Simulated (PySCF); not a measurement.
# C₃H₅NSi: core binding energies at several levels of theory, part 2 of 4

PySCF 2.14.0. Atoms count from 0. Earlier steps stand in the parts before.

### 5 Core-electron binding energies: PBE0, X2C

The job: settings as JSON, then the geometry in Å.

```
{"job": {"kind": "xps", "xc": "PBE0"}, "charge": 0, "multiplicity": 1}
C      2.215474    -0.971579    -0.088157
C      1.408537    -0.059725    -0.112485
Si     0.100404     1.236143    -0.136811
N     -1.499078     0.552933     0.065513
C     -1.765718    -0.671346     0.214667
H      2.938087    -1.768936    -0.066915
H      0.336117     2.196269     0.975057
H      0.136450     1.947575    -1.442758
H     -1.005420    -1.481487     0.233587
H     -2.814407    -1.001104     0.337094
```

With the program's defaults for keys left out, this is: delta-SCF UKS PBE0, pcX-2 on the ionised atom, pcseg-1 elsewhere, spin-free X2C.

The log of the run:

```text
ground state, core basis on atom 0 (C), 130 functions
  cycle   1  E = -461.71239657  |g| = 4.25e-01
  cycle   2  E = -461.66730443  |g| = 6.14e-01
  cycle   3  E = -461.75297772  |g| = 1.39e-01
  cycle   4  E = -461.75740058  |g| = 3.39e-02
  cycle   5  E = -461.75758602  |g| = 2.27e-02
  cycle   6  E = -461.75771399  |g| = 2.92e-03
  cycle   7  E = -461.75771547  |g| = 3.78e-04
  E(ground) = -461.75768098 Eh
hole in C 1s of atom 0
  cycle   1  E = -450.51812117  |g| = 1.51e+00
  cycle   2  E = -448.44009785  |g| = 2.22e+00
  cycle   3  E = -450.77316717  |g| = 7.65e-01
  cycle   4  E = -450.98725756  |g| = 4.69e-01
  cycle   5  E = -451.07689500  |g| = 1.63e-01
  cycle   6  E = -451.08834013  |g| = 3.40e-02
  cycle   7  E = -451.08902020  |g| = 1.36e-02
  cycle   8  E = -451.08916615  |g| = 8.24e-03
  cycle   9  E = -451.08924621  |g| = 3.98e-03
  cycle  10  E = -451.08930572  |g| = 2.29e-03
  cycle  11  E = -451.08932261  |g| = 7.74e-04
  cycle  12  E = -451.08932297  |g| = 1.70e-04
  E(ion) = -451.08934645 Eh   <S^2> = 0.8055   hole on atom = 1.000   binding energy = 290.300 eV
ground state, core basis on atom 1 (C), 130 functions
  cycle   1  E = -461.75871552  |g| = 6.17e-02
  cycle   2  E = -461.75814847  |g| = 5.23e-02
  cycle   3  E = -461.75830671  |g| = 4.61e-02
  cycle   4  E = -461.75885279  |g| = 1.76e-03
  cycle   5  E = -461.75885406  |g| = 4.33e-04
  E(ground) = -461.75878089 Eh
hole in C 1s of atom 1
  cycle   1  E = -450.53549419  |g| = 1.51e+00
  cycle   2  E = -449.43822339  |g| = 1.97e+00
  cycle   3  E = -450.94696888  |g| = 5.62e-01
  cycle   4  E = -451.03823212  |g| = 3.64e-01
  cycle   5  E = -451.09376165  |g| = 1.19e-01
  cycle   6  E = -451.09956378  |g| = 4.21e-02
  cycle   7  E = -451.10057258  |g| = 1.32e-02
  cycle   8  E = -451.10073452  |g| = 6.43e-03
  cycle   9  E = -451.10086148  |g| = 3.71e-03
  cycle  10  E = -451.10093848  |g| = 1.25e-03
  cycle  11  E = -451.10094155  |g| = 3.89e-04
  E(ion) = -451.10092583 Eh   <S^2> = 0.8063   hole on atom = 1.000   binding energy = 290.015 eV
ground state, core basis on atom 2 (Si), 141 functions
  cycle   1  E = -461.82533530  |g| = 2.10e-01
  cycle   2  E = -461.82538625  |g| = 3.54e-02
  cycle   3  E = -461.82527298  |g| = 3.75e-02
  cycle   4  E = -461.82554773  |g| = 1.36e-02
  cycle   5  E = -461.82558693  |g| = 1.36e-03
  cycle   6  E = -461.82558706  |g| = 6.15e-04
  cycle   7  E = -461.82558730  |g| = 9.26e-05
  E(ground) = -461.82548752 Eh
hole in Si 1s of atom 2
  cycle   1  E = -392.94796212  |g| = 4.38e+00
  cycle   2  E = -393.17059214  |g| = 1.98e+00
  cycle   3  E = -393.46297372  |g| = 9.99e-01
  cycle   4  E = -393.87121721  |g| = 5.33e-01
  cycle   5  E = -394.01169654  |g| = 1.45e-01
  cycle   6  E = -394.02201567  |g| = 2.96e-02
  cycle   7  E = -394.02242348  |g| = 1.07e-02
  cycle   8  E = -394.02246953  |g| = 4.56e-03
  cycle   9  E = -394.02247947  |g| = 9.91e-04
  cycle  10  E = -394.02248006  |g| = 2.81e-04
  E(ion) = -394.02237660 Eh   <S^2> = 0.7519   hole on atom = 1.000   binding energy = 1845.017 eV
hole in Si 2p of atom 2
  cycle   1  E = -457.55972773  |g| = 1.23e+00
  cycle   2  E = -457.42343782  |g| = 1.08e+00
  cycle   3  E = -457.73377017  |g| = 5.31e-01
  cycle   4  E = -457.87436415  |g| = 1.56e-01
  cycle   5  E = -457.88511785  |g| = 5.15e-02
  cycle   6  E = -457.88643937  |g| = 1.26e-02
  cycle   7  E = -457.88650857  |g| = 5.14e-03
  cycle   8  E = -457.88652054  |g| = 9.04e-04
  cycle   9  E = -457.88652035  |g| = 4.27e-04
  E(ion) = -457.88641091 Eh   <S^2> = 0.7522   hole on atom = 1.002   binding energy = 107.188 eV
  2p3/2 = 106.954 eV   2p1/2 = 107.571 eV
ground state, core basis on atom 3 (N), 130 functions
  cycle   1  E = -461.76922524  |g| = 7.42e-02
  cycle   2  E = -461.76911696  |g| = 3.10e-02
  cycle   3  E = -461.76893132  |g| = 4.28e-02
  cycle   4  E = -461.76932838  |g| = 4.10e-03
  cycle   5  E = -461.76933322  |g| = 1.51e-03
  cycle   6  E = -461.76933330  |g| = 3.00e-04
  E(ground) = -461.76915152 Eh
hole in N 1s of atom 3
  cycle   1  E = -446.20943098  |g| = 1.87e+00
  cycle   2  E = -444.15236974  |g| = 2.34e+00
  cycle   3  E = -446.55289202  |g| = 7.56e-01
  cycle   4  E = -446.89711025  |g| = 2.35e-01
  cycle   5  E = -446.89589477  |g| = 2.23e-01
  cycle   6  E = -446.91882327  |g| = 7.33e-02
  cycle   7  E = -446.92135305  |g| = 1.04e-02
  cycle   8  E = -446.92142086  |g| = 4.29e-03
  cycle   9  E = -446.92144184  |g| = 1.87e-03
  cycle  10  E = -446.92145228  |g| = 8.23e-04
  cycle  11  E = -446.92145316  |g| = 2.63e-04
  E(ion) = -446.92128539 Eh   <S^2> = 0.7738   hole on atom = 1.000   binding energy = 404.031 eV
ground state, core basis on atom 4 (C), 130 functions
  cycle   1  E = -461.75654798  |g| = 7.04e-02
  cycle   2  E = -461.75553465  |g| = 7.95e-02
  cycle   3  E = -461.75670443  |g| = 3.06e-02
  cycle   4  E = -461.75691249  |g| = 1.76e-03
  cycle   5  E = -461.75691260  |g| = 1.15e-03
  cycle   6  E = -461.75691375  |g| = 1.57e-04
  E(ground) = -461.75674541 Eh
hole in C 1s of atom 4
  cycle   1  E = -450.47400027  |g| = 1.50e+00
  cycle   2  E = -448.69909574  |g| = 2.06e+00
  cycle   3  E = -450.55228692  |g| = 8.88e-01
  cycle   4  E = -450.95127949  |g| = 4.27e-01
  cycle   5  E = -451.01332013  |g| = 2.15e-01
  cycle   6  E = -451.03178506  |g| = 7.00e-02
  cycle   7  E = -451.03403870  |g| = 2.51e-02
  cycle   8  E = -451.03438462  |g| = 9.04e-03
  cycle   9  E = -451.03448419  |g| = 3.79e-03
  cycle  10  E = -451.03453562  |g| = 2.55e-03
  cycle  11  E = -451.03456269  |g| = 9.88e-04
  cycle  12  E = -451.03456646  |g| = 2.77e-04
  E(ion) = -451.03440534 Eh   <S^2> = 0.7977   hole on atom = 1.000   binding energy = 291.770 eV
```

It took 29 s on 1 thread of Arm Neoverse V2, shared host; peak memory 0.51 GiB.

Binding energies by hole, beside the orbital energy of the ground state; the difference holds orbital relaxation and, for a density functional, its self-interaction error:

| hole | stands for | environment | ΔSCF (eV; 2p as the shell's mean) | −ε (eV) | ⟨S²⟩ |
| --- | --- | --- | --- | --- | --- |
| C1s on C0 | C0 | terminal alkyne carbon | 290.30 | 278.9 | 0.805 |
| C1s on C1 | C1 | alkyne carbon | 290.02 | 278.4 | 0.806 |
| Si1s on Si2 | Si2 | silicon bonded to C, N, 2 H | 1845.02 | 1807.2 | 0.752 |
| Si2p on Si2 | Si2 | silicon bonded to C, N, 2 H | 107.16 | 100.1 | 0.752 |
| N1s on N3 | N3 | imine nitrogen | 404.03 | 391.5 | 0.774 |
| C1s on C4 | C4 | C=N carbon | 291.77 | 280.0 | 0.798 |

With the spin-orbit splitting: Si2 2p3/2 106.95, 2p1/2 107.57 eV. The table gives each 2p level as the mean over the whole 2p shell (two parts 2p3/2, one part 2p1/2), which differs a little from the single hole in the log.

### 6 X-ray photoelectron lines: PBE, X2C

Same as in step 5 but for these lines:

```diff
@@ -1,2 +1,2 @@
-{"job": {"kind": "xps", "xc": "PBE0"}, "charge": 0, "multiplicity": 1}
+{"job": {"kind": "xps", "xc": "PBE"}, "charge": 0, "multiplicity": 1}
 C      2.215474    -0.971579    -0.088157
```

Level: delta-SCF UKS PBE, pcX-2 on the ionised atom, pcseg-1 elsewhere, spin-free X2C.

The log of the run:

```text
ground state, core basis on atom 0 (C), 130 functions
  cycle   1  E = -461.65502886  |g| = 5.23e-01
  cycle   2  E = -461.47862164  |g| = 9.76e-01
  cycle   3  E = -461.70208634  |g| = 3.10e-01
  cycle   4  E = -461.72504818  |g| = 6.05e-02
  cycle   5  E = -461.72503450  |g| = 6.48e-02
  cycle   6  E = -461.72610581  |g| = 7.60e-03
  cycle   7  E = -461.72612581  |g| = 1.47e-03
  cycle   8  E = -461.72612603  |g| = 5.96e-04
  cycle   9  E = -461.72612568  |g| = 1.01e-04
  E(ground) = -461.72608807 Eh
hole in C 1s of atom 0
  cycle   1  E = -450.50266854  |g| = 1.52e+00
  cycle   2  E = -446.04813560  |g| = 2.81e+00
  cycle   3  E = -449.44792239  |g| = 1.39e+00
  cycle   4  E = -450.85272834  |g| = 6.25e-01
  cycle   5  E = -451.01602394  |g| = 3.47e-01
  cycle   6  E = -451.06322639  |g| = 1.60e-01
  cycle   7  E = -451.07249080  |g| = 8.32e-02
  cycle   8  E = -451.07598886  |g| = 2.57e-02
  cycle   9  E = -451.07628309  |g| = 7.63e-03
  cycle  10  E = -451.07631548  |g| = 1.31e-03
  cycle  11  E = -451.07631567  |g| = 4.27e-04
  E(ion) = -451.07636404 Eh   <S^2> = 0.7838   hole on atom = 1.000   binding energy = 289.794 eV
ground state, core basis on atom 1 (C), 130 functions
  cycle   1  E = -461.72677270  |g| = 7.72e-02
  cycle   2  E = -461.72443153  |g| = 9.90e-02
  cycle   3  E = -461.72510667  |g| = 8.47e-02
  cycle   4  E = -461.72697294  |g| = 9.50e-03
  cycle   5  E = -461.72699837  |g| = 2.80e-03
  cycle   6  E = -461.72699973  |g| = 3.85e-04
  E(ground) = -461.72689780 Eh
hole in C 1s of atom 1
  cycle   1  E = -450.51799046  |g| = 1.52e+00
  cycle   2  E = -446.31682214  |g| = 2.90e+00
  cycle   3  E = -450.16809307  |g| = 1.20e+00
  cycle   4  E = -450.80395449  |g| = 7.74e-01
  cycle   5  E = -451.03046173  |g| = 3.32e-01
  cycle   6  E = -451.07607618  |g| = 1.33e-01
  cycle   7  E = -451.08480538  |g| = 4.79e-02
  cycle   8  E = -451.08565128  |g| = 2.42e-02
  cycle   9  E = -451.08595473  |g| = 3.29e-03
  cycle  10  E = -451.08596629  |g| = 1.98e-03
  cycle  11  E = -451.08597211  |g| = 7.75e-04
  cycle  12  E = -451.08597309  |g| = 2.09e-04
  E(ion) = -451.08596300 Eh   <S^2> = 0.7815   hole on atom = 1.000   binding energy = 289.555 eV
ground state, core basis on atom 2 (Si), 141 functions
  cycle   1  E = -461.79410543  |g| = 2.69e-01
  cycle   2  E = -461.79380649  |g| = 6.17e-02
  cycle   3  E = -461.79179283  |g| = 1.06e-01
  cycle   4  E = -461.79420638  |g| = 3.52e-02
  cycle   5  E = -461.79446072  |g| = 5.60e-03
  cycle   6  E = -461.79446622  |g| = 3.11e-03
  cycle   7  E = -461.79446639  |g| = 4.58e-04
  E(ground) = -461.79435233 Eh
hole in Si 1s of atom 2
  cycle   1  E = -392.95098784  |g| = 4.42e+00
  cycle   2  E = -392.20818119  |g| = 2.60e+00
  cycle   3  E = -392.23143365  |g| = 1.69e+00
  cycle   4  E = -393.57578858  |g| = 9.16e-01
  cycle   5  E = -393.94580167  |g| = 4.14e-01
  cycle   6  E = -394.02742222  |g| = 1.16e-01
  cycle   7  E = -394.03438445  |g| = 3.79e-02
  cycle   8  E = -394.03520482  |g| = 1.16e-02
  cycle   9  E = -394.03528300  |g| = 4.26e-03
  cycle  10  E = -394.03528837  |g| = 3.02e-03
  cycle  11  E = -394.03529167  |g| = 3.80e-04
  E(ion) = -394.03516991 Eh   <S^2> = 0.7514   hole on atom = 1.000   binding energy = 1843.821 eV
hole in Si 2p of atom 2
  cycle   1  E = -457.53847367  |g| = 1.24e+00
  cycle   2  E = -456.78790235  |g| = 1.55e+00
  cycle   3  E = -457.42070248  |g| = 8.86e-01
  cycle   4  E = -457.81164341  |g| = 3.35e-01
  cycle   5  E = -457.85889527  |g| = 1.34e-01
  cycle   6  E = -457.86761600  |g| = 4.27e-02
  cycle   7  E = -457.86845870  |g| = 1.89e-02
  cycle   8  E = -457.86861957  |g| = 5.00e-03
  cycle   9  E = -457.86863116  |g| = 1.80e-03
  cycle  10  E = -457.86863322  |g| = 3.22e-04
  E(ion) = -457.86850557 Eh   <S^2> = 0.7514   hole on atom = 1.002   binding energy = 106.828 eV
  2p3/2 = 106.587 eV   2p1/2 = 107.211 eV
ground state, core basis on atom 3 (N), 130 functions
  cycle   1  E = -461.73710113  |g| = 9.32e-02
  cycle   2  E = -461.73638984  |g| = 6.19e-02
  cycle   3  E = -461.73510187  |g| = 9.81e-02
  cycle   4  E = -461.73725016  |g| = 1.19e-02
  cycle   5  E = -461.73727796  |g| = 6.32e-03
  cycle   6  E = -461.73728885  |g| = 1.09e-03
  cycle   7  E = -461.73728964  |g| = 2.41e-04
  E(ground) = -461.73704275 Eh
hole in N 1s of atom 3
  cycle   1  E = -446.18814556  |g| = 1.88e+00
  cycle   2  E = -443.18834441  |g| = 2.76e+00
  cycle   3  E = -444.61812401  |g| = 1.66e+00
  cycle   4  E = -446.88372227  |g| = 1.71e-01
  cycle   5  E = -446.83419497  |g| = 3.47e-01
  cycle   6  E = -446.89425231  |g| = 1.03e-01
  cycle   7  E = -446.89949100  |g| = 3.22e-02
  cycle   8  E = -446.90004922  |g| = 1.26e-02
  cycle   9  E = -446.90011808  |g| = 2.19e-03
  cycle  10  E = -446.90012231  |g| = 8.82e-04
  cycle  11  E = -446.90012314  |g| = 2.96e-04
  E(ion) = -446.89989639 Eh   <S^2> = 0.7668   hole on atom = 1.000   binding energy = 403.739 eV
ground state, core basis on atom 4 (C), 130 functions
  cycle   1  E = -461.72486011  |g| = 8.64e-02
  cycle   2  E = -461.72105735  |g| = 1.38e-01
  cycle   3  E = -461.72463504  |g| = 5.61e-02
  cycle   4  E = -461.72535686  |g| = 8.15e-03
  cycle   5  E = -461.72537384  |g| = 4.00e-03
  cycle   6  E = -461.72537805  |g| = 5.76e-04
  cycle   7  E = -461.72537824  |g| = 1.32e-04
  E(ground) = -461.72516968 Eh
hole in C 1s of atom 4
  cycle   1  E = -450.45871128  |g| = 1.51e+00
  cycle   2  E = -447.65011101  |g| = 2.54e+00
  cycle   3  E = -448.92817472  |g| = 1.68e+00
  cycle   4  E = -450.88527324  |g| = 5.56e-01
  cycle   5  E = -450.91154506  |g| = 4.79e-01
  cycle   6  E = -451.00553105  |g| = 1.69e-01
  cycle   7  E = -451.01924870  |g| = 6.82e-02
  cycle   8  E = -451.02128017  |g| = 2.15e-02
  cycle   9  E = -451.02158023  |g| = 5.92e-03
  cycle  10  E = -451.02161166  |g| = 1.35e-03
  cycle  11  E = -451.02161602  |g| = 6.30e-04
  cycle  12  E = -451.02161571  |g| = 2.20e-04
  E(ion) = -451.02141489 Eh   <S^2> = 0.7808   hole on atom = 1.000   binding energy = 291.264 eV
```

Run time: 16 s. Hardware: 1 thread of Arm Neoverse V2, shared host; peak memory 0.51 GiB.

The holes in one table. −ε is the ground-state orbital energy:

| hole | stands for | environment | ΔSCF (eV; 2p as the shell's mean) | −ε (eV) | ⟨S²⟩ |
| --- | --- | --- | --- | --- | --- |
| C1s on C0 | C0 | terminal alkyne carbon | 289.79 | 269.5 | 0.784 |
| C1s on C1 | C1 | alkyne carbon | 289.55 | 269.1 | 0.782 |
| Si1s on Si2 | Si2 | silicon bonded to C, N, 2 H | 1843.82 | 1784.0 | 0.751 |
| Si2p on Si2 | Si2 | silicon bonded to C, N, 2 H | 106.80 | 94.5 | 0.751 |
| N1s on N3 | N3 | imine nitrogen | 403.74 | 380.7 | 0.767 |
| C1s on C4 | C4 | C=N carbon | 291.26 | 270.7 | 0.781 |

With the spin-orbit splitting: Si2 2p3/2 106.59, 2p1/2 107.21 eV. The table gives each 2p level as the mean over the whole 2p shell (two parts 2p3/2, one part 2p1/2), which differs a little from the single hole in the log.

### 7 X-ray photoelectron lines: HF, X2C

Same as in step 6 but for these lines:

```diff
@@ -1,2 +1,2 @@
-{"job": {"kind": "xps", "xc": "PBE"}, "charge": 0, "multiplicity": 1}
+{"job": {"kind": "xps", "xc": "HF"}, "charge": 0, "multiplicity": 1}
 C      2.215474    -0.971579    -0.088157
```

With the program's defaults for keys left out, this is: delta-SCF UKS HF, pcX-2 on the ionised atom, pcseg-1 elsewhere, spin-free X2C.

The log of the run:

```text
ground state, core basis on atom 0 (C), 130 functions
  cycle   1  E = -460.33797429  |g| = 4.57e-01
  cycle   2  E = -460.40165950  |g| = 2.14e-01
  cycle   3  E = -460.41204529  |g| = 7.70e-02
  cycle   4  E = -460.41395852  |g| = 1.88e-02
  cycle   5  E = -460.41408915  |g| = 5.58e-03
  cycle   6  E = -460.41410743  |g| = 2.80e-03
  cycle   7  E = -460.41411244  |g| = 1.33e-03
  cycle   8  E = -460.41411335  |g| = 3.98e-04
  E(ground) = -460.41411335 Eh
hole in C 1s of atom 0
  cycle   1  E = -449.15641871  |g| = 1.48e+00
  cycle   2  E = -449.39211168  |g| = 9.72e-01
  cycle   3  E = -449.70488365  |g| = 2.12e-01
  cycle   4  E = -449.72489723  |g| = 5.49e-02
  cycle   5  E = -449.72736754  |g| = 2.81e-02
  cycle   6  E = -449.72990259  |g| = 2.55e-02
  cycle   7  E = -449.73313201  |g| = 2.33e-02
  cycle   8  E = -449.73822126  |g| = 1.74e-02
  cycle   9  E = -449.74001578  |g| = 8.76e-03
  cycle  10  E = -449.74003981  |g| = 6.54e-03
  cycle  11  E = -449.74021455  |g| = 7.21e-04
  cycle  12  E = -449.74021387  |g| = 7.31e-04
  cycle  13  E = -449.74021575  |g| = 2.90e-04
  E(ion) = -449.74021575 Eh   <S^2> = 1.2367   hole on atom = 1.000   binding energy = 290.452 eV
ground state, core basis on atom 1 (C), 130 functions
  cycle   1  E = -460.41609400  |g| = 2.76e-02
  cycle   2  E = -460.41617485  |g| = 9.10e-03
  cycle   3  E = -460.41618952  |g| = 5.73e-03
  cycle   4  E = -460.41619734  |g| = 3.51e-04
  E(ground) = -460.41619734 Eh
hole in C 1s of atom 1
  cycle   1  E = -449.18336490  |g| = 1.49e+00
  cycle   2  E = -449.39720164  |g| = 9.84e-01
  cycle   3  E = -449.72292078  |g| = 2.27e-01
  cycle   4  E = -449.74504301  |g| = 4.98e-02
  cycle   5  E = -449.74721749  |g| = 2.67e-02
  cycle   6  E = -449.74952436  |g| = 2.48e-02
  cycle   7  E = -449.75326766  |g| = 2.26e-02
  cycle   8  E = -449.75901591  |g| = 1.57e-02
  cycle   9  E = -449.75985953  |g| = 1.01e-02
  cycle  10  E = -449.75966914  |g| = 9.65e-03
  cycle  11  E = -449.76012086  |g| = 1.53e-03
  cycle  12  E = -449.76013161  |g| = 3.89e-04
  E(ion) = -449.76013161 Eh   <S^2> = 1.2388   hole on atom = 1.000   binding energy = 289.966 eV
ground state, core basis on atom 2 (Si), 141 functions
  cycle   1  E = -460.48409198  |g| = 7.51e-02
  cycle   2  E = -460.48437623  |g| = 9.23e-03
  cycle   3  E = -460.48439343  |g| = 4.04e-03
  cycle   4  E = -460.48439727  |g| = 1.28e-03
  cycle   5  E = -460.48439783  |g| = 4.15e-04
  E(ground) = -460.48439783 Eh
hole in Si 1s of atom 2
  cycle   1  E = -391.51817040  |g| = 4.32e+00
  cycle   2  E = -392.43613718  |g| = 1.02e+00
  cycle   3  E = -392.55074125  |g| = 1.68e-01
  cycle   4  E = -392.56067911  |g| = 8.23e-02
  cycle   5  E = -392.56414058  |g| = 1.16e-02
  cycle   6  E = -392.56424056  |g| = 4.44e-03
  cycle   7  E = -392.56427464  |g| = 2.17e-03
  cycle   8  E = -392.56428631  |g| = 1.26e-03
  cycle   9  E = -392.56429040  |g| = 9.27e-04
  cycle  10  E = -392.56429379  |g| = 7.54e-04
  cycle  11  E = -392.56429681  |g| = 6.67e-04
  cycle  12  E = -392.56429981  |g| = 6.20e-04
  cycle  13  E = -392.56430575  |g| = 5.36e-04
  cycle  14  E = -392.56431298  |g| = 4.32e-04
  E(ion) = -392.56431298 Eh   <S^2> = 0.7564   hole on atom = 1.000   binding energy = 1848.200 eV
hole in Si 2p of atom 2
  cycle   1  E = -456.23204962  |g| = 1.21e+00
  cycle   2  E = -456.49643604  |g| = 4.41e-01
  cycle   3  E = -456.54493780  |g| = 1.02e-01
  cycle   4  E = -456.54972388  |g| = 3.35e-02
  cycle   5  E = -456.55039689  |g| = 8.72e-03
  cycle   6  E = -456.55047873  |g| = 4.19e-03
  cycle   7  E = -456.55051799  |g| = 2.20e-03
  cycle   8  E = -456.55053072  |g| = 1.62e-03
  cycle   9  E = -456.55053851  |g| = 1.42e-03
  cycle  10  E = -456.55054798  |g| = 1.34e-03
  cycle  11  E = -456.55056492  |g| = 1.24e-03
  cycle  12  E = -456.55060193  |g| = 1.04e-03
  cycle  13  E = -456.55064342  |g| = 7.45e-04
  cycle  14  E = -456.55066159  |g| = 5.10e-04
  cycle  15  E = -456.55066632  |g| = 3.71e-04
  E(ion) = -456.55066632 Eh   <S^2> = 0.7774   hole on atom = 1.002   binding energy = 107.042 eV
  2p3/2 = 106.831 eV   2p1/2 = 107.426 eV
ground state, core basis on atom 3 (N), 130 functions
  cycle   1  E = -460.42735837  |g| = 3.29e-02
  cycle   2  E = -460.42748859  |g| = 6.71e-03
  cycle   3  E = -460.42749715  |g| = 4.21e-03
  cycle   4  E = -460.42750108  |g| = 6.18e-04
  cycle   5  E = -460.42750125  |g| = 2.15e-04
  E(ground) = -460.42750125 Eh
hole in N 1s of atom 3
  cycle   1  E = -444.86823937  |g| = 1.84e+00
  cycle   2  E = -445.23128091  |g| = 1.13e+00
  cycle   3  E = -445.57596469  |g| = 1.36e-01
  cycle   4  E = -445.58345930  |g| = 3.49e-02
  cycle   5  E = -445.58443312  |g| = 1.94e-02
  cycle   6  E = -445.58518642  |g| = 1.25e-02
  cycle   7  E = -445.58551364  |g| = 8.31e-03
  cycle   8  E = -445.58575887  |g| = 5.06e-03
  cycle   9  E = -445.58588403  |g| = 1.82e-03
  cycle  10  E = -445.58590077  |g| = 4.97e-04
  E(ion) = -445.58590077 Eh   <S^2> = 0.8204   hole on atom = 1.000   binding energy = 403.861 eV
ground state, core basis on atom 4 (C), 130 functions
  cycle   1  E = -460.41304090  |g| = 3.32e-02
  cycle   2  E = -460.41315013  |g| = 1.78e-02
  cycle   3  E = -460.41321308  |g| = 3.95e-03
  cycle   4  E = -460.41321693  |g| = 3.78e-04
  E(ground) = -460.41321693 Eh
hole in C 1s of atom 4
  cycle   1  E = -449.10821530  |g| = 1.48e+00
  cycle   2  E = -449.40163603  |g| = 8.91e-01
  cycle   3  E = -449.65463087  |g| = 1.71e-01
  cycle   4  E = -449.66794517  |g| = 6.21e-02
  cycle   5  E = -449.67045136  |g| = 2.84e-02
  cycle   6  E = -449.67268168  |g| = 2.29e-02
  cycle   7  E = -449.67440484  |g| = 2.13e-02
  cycle   8  E = -449.67622030  |g| = 2.00e-02
  cycle   9  E = -449.68111510  |g| = 1.12e-02
  cycle  10  E = -449.68177991  |g| = 3.61e-03
  cycle  11  E = -449.68182107  |g| = 1.66e-03
  cycle  12  E = -449.68182106  |g| = 8.01e-04
  cycle  13  E = -449.68182009  |g| = 8.92e-04
  cycle  14  E = -449.68182392  |g| = 2.50e-04
  E(ion) = -449.68182392 Eh   <S^2> = 1.1460   hole on atom = 1.000   binding energy = 292.016 eV
```

Run time: 19 s. Hardware: 1 thread of Arm Neoverse V2, shared host; peak memory 0.51 GiB.

The holes in one table. −ε is the ground-state orbital energy:

| hole | stands for | environment | ΔSCF (eV; 2p as the shell's mean) | −ε (eV) | ⟨S²⟩ |
| --- | --- | --- | --- | --- | --- |
| C1s on C0 | C0 | terminal alkyne carbon | 290.45 (doubtful) | 306.3 | 1.237 |
| C1s on C1 | C1 | alkyne carbon | 289.97 (doubtful) | 305.7 | 1.239 |
| Si1s on Si2 | Si2 | silicon bonded to C, N, 2 H | 1848.20 | 1876.7 | 0.756 |
| Si2p on Si2 | Si2 | silicon bonded to C, N, 2 H | 107.03 | 115.7 | 0.777 |
| N1s on N3 | N3 | imine nitrogen | 403.86 | 423.4 | 0.820 |
| C1s on C4 | C4 | C=N carbon | 292.02 (doubtful) | 307.6 | 1.146 |

Doubtful: the ion did not converge, its hole moved, or its ⟨S²⟩ is well above 0.75.

With the spin-orbit splitting: Si2 2p3/2 106.83, 2p1/2 107.43 eV. The table gives each 2p level as the mean over the whole 2p shell (two parts 2p3/2, one part 2p1/2), which differs a little from the single hole in the log.

(Continued in part 3 of 4.)
